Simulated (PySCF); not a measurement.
# C₂H₄AlBrClN: NMR shifts at several levels of theory

Aim: compute the NMR shifts of C₂H₄AlBrClN (`CC#[N+][Al@@H-]([Cl])[Br]`) at several levels, and see how far they spread and what each costs.

Programs: PySCF 2.14.0, with density-fitted response routines of our own. Each step states its level of theory. These are calculated values for one molecule in the gas phase, unless marked as measured. Atoms count from 0, in the outputs and in this text.

## Step 1: Starting geometry

10 atoms, charge 0, multiplicity 1; geometry from: PBE0-D3(BJ)/def2-SVP.

Bonds of the start (Å): C0–C1 1.44, C1–N2 1.15, N2–Al3 2.01, Al3–Cl4 2.13, Al3–Br5 2.29, C0–H6 1.10, C0–H7 1.10, C0–H8 1.10, Al3–H9 1.58.

## Step 2: Nuclear shieldings: PBE0/6-31G*

The job: settings as JSON, then the geometry in Å.

```
{"job": {"kind": "nmr", "xc": "PBE0", "basis": "6-31G*", "pop": true}, "charge": 0, "multiplicity": 1}
C     -1.724836     0.553531     1.275897
C     -0.679408     0.208788     0.343230
N      0.168592    -0.072063    -0.381681
Al     1.755859    -0.645769    -1.466676
Cl     2.490062     1.261707    -2.061945
Br     2.891683    -1.661127     0.247031
H     -2.188794     1.505495     0.981098
H     -2.487082    -0.238529     1.285070
H     -1.292336     0.654026     2.282205
H      1.148752    -1.577840    -2.585701
```

Method: GIAO PBE0/6-31G* NMR shielding, non-relativistic, gas phase.

Started as:

```bash
$ OMP_NUM_THREADS=1 python probes_run.py task.json out
```

One launch serves the whole session: the jobs run in the order shown.

What it wrote:

```text
coarse grid: 45368 points
cycle   1  E = -3409.1785532736  dE = -5.837e-01  |g| = 4.350e-01  |ddm| = 3.016e+00
cycle   2  E = -3409.0987759873  dE =  7.978e-02  |g| = 7.798e-01  |ddm| = 1.175e+00
cycle   3  E = -3409.2321746140  dE = -1.334e-01  |g| = 1.587e-01  |ddm| = 6.058e-01
cycle   4  E = -3409.2382603033  dE = -6.086e-03  |g| = 4.478e-02  |ddm| = 1.943e-01
cycle   5  E = -3409.2387146972  dE = -4.544e-04  |g| = 5.538e-03  |ddm| = 4.078e-02
cycle   6  E = -3409.2387203617  dE = -5.664e-06  |g| = 1.115e-03  |ddm| = 5.988e-03
final grid: 91608 points
cycle   7  E = -3409.2386647130  dE = -1.019e-07  |g| = 1.037e-03  |ddm| = 2.751e-03
cycle   8  E = -3409.2386646071  dE =  1.060e-07  |g| = 1.268e-03  |ddm| = 2.586e-03
cycle   9  E = -3409.2386649989  dE = -3.918e-07  |g| = 4.610e-04  |ddm| = 1.387e-03
cycle  10  E = -3409.2386650458  dE = -4.691e-08  |g| = 3.947e-05  |ddm| = 3.139e-04
cycle  11  E = -3409.2386650460  dE = -2.901e-10  |g| = 2.708e-06  |ddm| = 3.970e-05
converged SCF energy = -3409.2386650460

GIAO shielding tensors (ppm)
atom      isotropic    diamagn.    paramagn.     s11        s22        s33       span
  0 C      193.329     251.929     -58.600    184.474    185.017    210.495     26.022
  1 C       82.519     268.036    -185.518     -9.475     -7.300    264.330    273.805
  2 N       57.892     328.916    -271.024    -82.873    -73.600    330.148    413.021
  3 Al     492.429     796.586    -304.157    435.665    509.667    531.955     96.289
  4 Cl     969.012    1148.477    -179.465    899.330    957.404   1050.302    150.973
  5 Br    2743.963    3123.770    -379.807   2572.943   2722.724   2936.220    363.277
  6 H       29.899      27.761       2.138     25.104     28.009     36.583     11.479
  7 H       29.912      27.848       2.064     25.239     28.003     36.493     11.254
  8 H       29.764      28.178       1.586     24.915     28.536     35.842     10.927
  9 H       27.266      28.187      -0.921     23.672     24.604     33.523      9.852
```

Wall time 9.2 s (1 thread of Intel Xeon 6975P-C, shared host); peak memory 0.69 GiB.

Shifts follow as δ = σ(reference) − σ, with reference shieldings (ppm) from runs at the same level and on the same kind of geometry: ¹H TMS 31.96, ¹³C TMS 194.1, ¹⁵N NH3 259.4, ²⁷Al AlH4- 535.8, ³⁵Cl HCl 930, ⁷⁹Br HBr 2580. The references are single molecules in the gas phase, so shifts against H2O, NH3, PH3, H3PO4 or CFCl3 are not on the usual liquid scales and can be off by tens of ppm. Shifts against hydride references such as AlH4− lie on their own scale. Atoms listed in one row are averaged.

| atoms | environment | σ (ppm) | δ (ppm) |
| --- | --- | --- | --- |
| C1 | nitrilium-type carbon | 82.5 | 111.6 |
| C0 | methyl carbon α to a nitrile | 193.3 | 0.8 |
| H9 | hydrogen on an aluminium bonded to Br, Cl, N | 27.27 | 4.70 |
| H6, H7, H8 | hydrogen on a methyl carbon α to a nitrile | 29.86 | 2.10 |
| N2 | donor nitrogen of a Lewis adduct | 57.9 | 201.5 |
| Al3 | aluminium bonded to Br, Cl, N, H | 492.4 | 43.3 |
| Cl4 | chlorine bonded to Al | 969 | -39 |
| Br5 | bromine bonded to Al | 2744 | -163 |

The run also stored atomic charges by several schemes (e):

| atoms | Mulliken | IAO | Hirshfeld | ESP fit |
| --- | --- | --- | --- | --- |
| C0 | -0.61 | -0.46 | -0.03 | -0.65 |
| C1 | 0.41 | 0.29 | 0.20 | 0.55 |
| N2 | -0.33 | -0.19 | -0.08 | -0.35 |
| Al3 | 0.48 | 0.71 | 0.32 | 0.53 |
| Cl4 | -0.33 | -0.41 | -0.26 | -0.32 |
| Br5 | -0.35 | -0.37 | -0.26 | -0.31 |

Mayer bond orders: C0–C1 1.02, C1–N2 2.64, N2–Al3 0.46, Al3–Cl4 1.01, Al3–Br5 0.96.

## Step 3: Shielding tensors: PBE0/def2-SVP

The job, as its differences from that of step 2:

```diff
@@ -1,2 +1,2 @@
-{"job": {"kind": "nmr", "xc": "PBE0", "basis": "6-31G*", "pop": true}, "charge": 0, "multiplicity": 1}
+{"job": {"kind": "nmr", "xc": "PBE0", "basis": "def2-SVP", "pop": true}, "charge": 0, "multiplicity": 1}
 C     -1.724836     0.553531     1.275897
```

With the program's defaults for keys left out, this is: GIAO PBE0/def2-SVP NMR shielding, non-relativistic, gas phase.

What it wrote:

```text
coarse grid: 45368 points
cycle   1  E = -3408.8973989903  dE = -6.519e-01  |g| = 4.370e-01  |ddm| = 3.304e+00
cycle   2  E = -3408.8138104799  dE =  8.359e-02  |g| = 7.917e-01  |ddm| = 1.150e+00
cycle   3  E = -3408.9484394624  dE = -1.346e-01  |g| = 1.573e-01  |ddm| = 6.224e-01
cycle   4  E = -3408.9541272979  dE = -5.688e-03  |g| = 4.510e-02  |ddm| = 1.958e-01
cycle   5  E = -3408.9546005799  dE = -4.733e-04  |g| = 5.652e-03  |ddm| = 4.288e-02
cycle   6  E = -3408.9546069946  dE = -6.415e-06  |g| = 1.354e-03  |ddm| = 6.631e-03
final grid: 91608 points
cycle   7  E = -3408.9545502726  dE = -4.208e-08  |g| = 1.388e-03  |ddm| = 3.644e-03
cycle   8  E = -3408.9545499577  dE =  3.150e-07  |g| = 1.852e-03  |ddm| = 3.642e-03
cycle   9  E = -3408.9545507613  dE = -8.037e-07  |g| = 6.013e-04  |ddm| = 1.968e-03
cycle  10  E = -3408.9545508418  dE = -8.047e-08  |g| = 5.113e-05  |ddm| = 4.271e-04
cycle  11  E = -3408.9545508422  dE = -4.270e-10  |g| = 3.341e-06  |ddm| = 4.954e-05
converged SCF energy = -3408.9545508422

GIAO shielding tensors (ppm)
atom      isotropic    diamagn.    paramagn.     s11        s22        s33       span
  0 C      195.155     250.532     -55.378    187.253    187.821    210.390     23.138
  1 C       78.303     280.455    -202.152    -14.823    -12.283    262.015    276.837
  2 N       51.523     323.172    -271.649    -91.923    -82.673    329.163    421.086
  3 Al     481.185     794.072    -312.887    415.048    504.452    524.056    109.008
  4 Cl     966.600    1147.597    -180.998    893.133    948.950   1057.716    164.583
  5 Br    2712.414    3124.432    -412.018   2523.959   2678.000   2935.284    411.325
  6 H       29.284      27.806       1.478     24.289     27.087     36.477     12.187
  7 H       29.289      27.960       1.329     24.425     27.080     36.363     11.938
  8 H       29.153      28.693       0.460     24.122     27.627     35.710     11.588
  9 H       27.139      28.054      -0.914     23.482     24.541     33.395      9.913
```

Run time: 9.2 s. Hardware: 1 thread of Intel Xeon 6975P-C, shared host; peak memory 0.83 GiB.

This run: δ C1 115.4, C0 -1.4, N2 218.3, Al3 35.0, H9 4.20, H6 2.10 ppm (means over like atoms).

## Step 4: Nuclear shieldings: PBE0/def2-TZVP

The job, as its differences from that of step 3:

```diff
@@ -1,2 +1,2 @@
-{"job": {"kind": "nmr", "xc": "PBE0", "basis": "def2-SVP", "pop": true}, "charge": 0, "multiplicity": 1}
+{"job": {"kind": "nmr", "xc": "PBE0", "basis": "def2-TZVP", "pop": true}, "charge": 0, "multiplicity": 1}
 C     -1.724836     0.553531     1.275897
```

Level: GIAO PBE0/def2-TZVP NMR shielding, non-relativistic, gas phase.

What it wrote:

```text
coarse grid: 45368 points
cycle   1  E = -3409.5981175704  dE = -6.099e-01  |g| = 4.978e-01  |ddm| = 2.615e+00
cycle   2  E = -3409.5093048863  dE =  8.881e-02  |g| = 8.353e-01  |ddm| = 9.315e-01
cycle   3  E = -3409.6476131304  dE = -1.383e-01  |g| = 2.051e-01  |ddm| = 4.769e-01
cycle   4  E = -3409.6557257689  dE = -8.113e-03  |g| = 5.857e-02  |ddm| = 1.500e-01
cycle   5  E = -3409.6564555267  dE = -7.298e-04  |g| = 9.633e-03  |ddm| = 4.294e-02
cycle   6  E = -3409.6564743669  dE = -1.884e-05  |g| = 2.543e-03  |ddm| = 8.768e-03
cycle   7  E = -3409.6564759891  dE = -1.622e-06  |g| = 5.575e-04  |ddm| = 2.446e-03
final grid: 91608 points
cycle   8  E = -3409.6564398439  dE = -5.901e-08  |g| = 6.053e-04  |ddm| = 2.689e-03
cycle   9  E = -3409.6564398269  dE =  1.703e-08  |g| = 6.844e-04  |ddm| = 1.034e-03
cycle  10  E = -3409.6564399296  dE = -1.027e-07  |g| = 9.689e-05  |ddm| = 5.145e-04
cycle  11  E = -3409.6564399314  dE = -1.804e-09  |g| = 2.490e-05  |ddm| = 5.460e-05
cycle  12  E = -3409.6564399315  dE = -1.214e-10  |g| = 3.723e-06  |ddm| = 1.420e-05
converged SCF energy = -3409.6564399315

GIAO shielding tensors (ppm)
atom      isotropic    diamagn.    paramagn.     s11        s22        s33       span
  0 C      185.900     242.024     -56.124    177.214    177.780    202.707     25.493
  1 C       61.883     276.438    -214.555    -39.386    -37.141    262.177    301.564
  2 N       32.512     310.665    -278.154   -119.657   -110.372    327.565    447.222
  3 Al     446.083     796.510    -350.427    374.775    469.809    493.666    118.891
  4 Cl     943.830    1148.548    -204.718    867.747    920.459   1043.284    175.537
  5 Br    2679.024    3124.078    -445.055   2483.392   2622.139   2931.539    448.147
  6 H       29.332      27.335       1.996     24.491     27.263     36.242     11.752
  7 H       29.330      27.371       1.958     24.581     27.215     36.193     11.613
  8 H       29.218      27.592       1.626     24.351     27.820     35.484     11.132
  9 H       26.794      28.232      -1.438     23.059     24.472     32.853      9.794
```

Run time: 24 s. Hardware: 1 thread of Intel Xeon 6975P-C, shared host; peak memory 1.1 GiB.

This run: δ C1 124.8, C0 0.8, N2 233.4, Al3 42.4, H9 4.69, H6 2.19 ppm (means over like atoms).

## Step 5: Shielding tensors: PBE0/cc-pVDZ

The job, as its differences from that of step 4:

```diff
@@ -1,2 +1,2 @@
-{"job": {"kind": "nmr", "xc": "PBE0", "basis": "def2-TZVP", "pop": true}, "charge": 0, "multiplicity": 1}
+{"job": {"kind": "nmr", "xc": "PBE0", "basis": "cc-pVDZ", "pop": true}, "charge": 0, "multiplicity": 1}
 C     -1.724836     0.553531     1.275897
```

Level: GIAO PBE0/cc-pVDZ NMR shielding, non-relativistic, gas phase.

What it wrote:

```text
coarse grid: 45368 points
cycle   1  E = -3409.5045502497  dE = -5.353e-01  |g| = 4.373e-01  |ddm| = 5.863e+00
cycle   2  E = -3409.4204993258  dE =  8.405e-02  |g| = 7.942e-01  |ddm| = 2.107e+00
cycle   3  E = -3409.5570770114  dE = -1.366e-01  |g| = 1.606e-01  |ddm| = 1.070e+00
cycle   4  E = -3409.5632314182  dE = -6.154e-03  |g| = 3.708e-02  |ddm| = 3.501e-01
cycle   5  E = -3409.5635753316  dE = -3.439e-04  |g| = 6.264e-03  |ddm| = 7.908e-02
cycle   6  E = -3409.5635875742  dE = -1.224e-05  |g| = 9.630e-04  |ddm| = 1.680e-02
cycle   7  E = -3409.5635878491  dE = -2.749e-07  |g| = 2.986e-04  |ddm| = 3.240e-03
final grid: 91608 points
cycle   8  E = -3409.5635463774  dE = -1.348e-08  |g| = 3.058e-04  |ddm| = 1.580e-03
cycle   9  E = -3409.5635463578  dE =  1.956e-08  |g| = 4.288e-04  |ddm| = 1.205e-03
cycle  10  E = -3409.5635463979  dE = -4.005e-08  |g| = 1.404e-04  |ddm| = 6.565e-04
cycle  11  E = -3409.5635464022  dE = -4.371e-09  |g| = 5.347e-06  |ddm| = 1.807e-04
cycle  12  E = -3409.5635464023  dE = -1.182e-11  |g| = 1.292e-06  |ddm| = 1.215e-05
converged SCF energy = -3409.5635464023

GIAO shielding tensors (ppm)
atom      isotropic    diamagn.    paramagn.     s11        s22        s33       span
  0 C      195.745     249.480     -53.735    187.096    187.707    212.434     25.338
  1 C       79.576     274.821    -195.246    -13.368    -11.090    263.186    276.554
  2 N       52.576     325.549    -272.973    -90.714    -81.582    330.024    420.738
  3 Al     500.943     797.615    -296.672    447.771    517.597    537.461     89.690
  4 Cl     972.755    1149.018    -176.264    906.005    962.508   1049.751    143.746
  5 Br    2721.075    3122.501    -401.426   2538.974   2695.012   2929.239    390.265
  6 H       29.169      27.469       1.701     24.277     27.082     36.148     11.871
  7 H       29.178      27.619       1.559     24.405     27.062     36.067     11.662
  8 H       29.042      28.264       0.777     24.105     27.616     35.404     11.299
  9 H       26.976      28.617      -1.641     23.130     24.385     33.412     10.282
```

It took 10 s on 1 thread of Intel Xeon 6975P-C, shared host; peak memory 0.74 GiB.

This run: δ C1 117.2, C0 1.0, N2 220.5, Al3 37.6, H9 4.31, H6 2.16 ppm (means over like atoms).

[end of part 1 of 2]
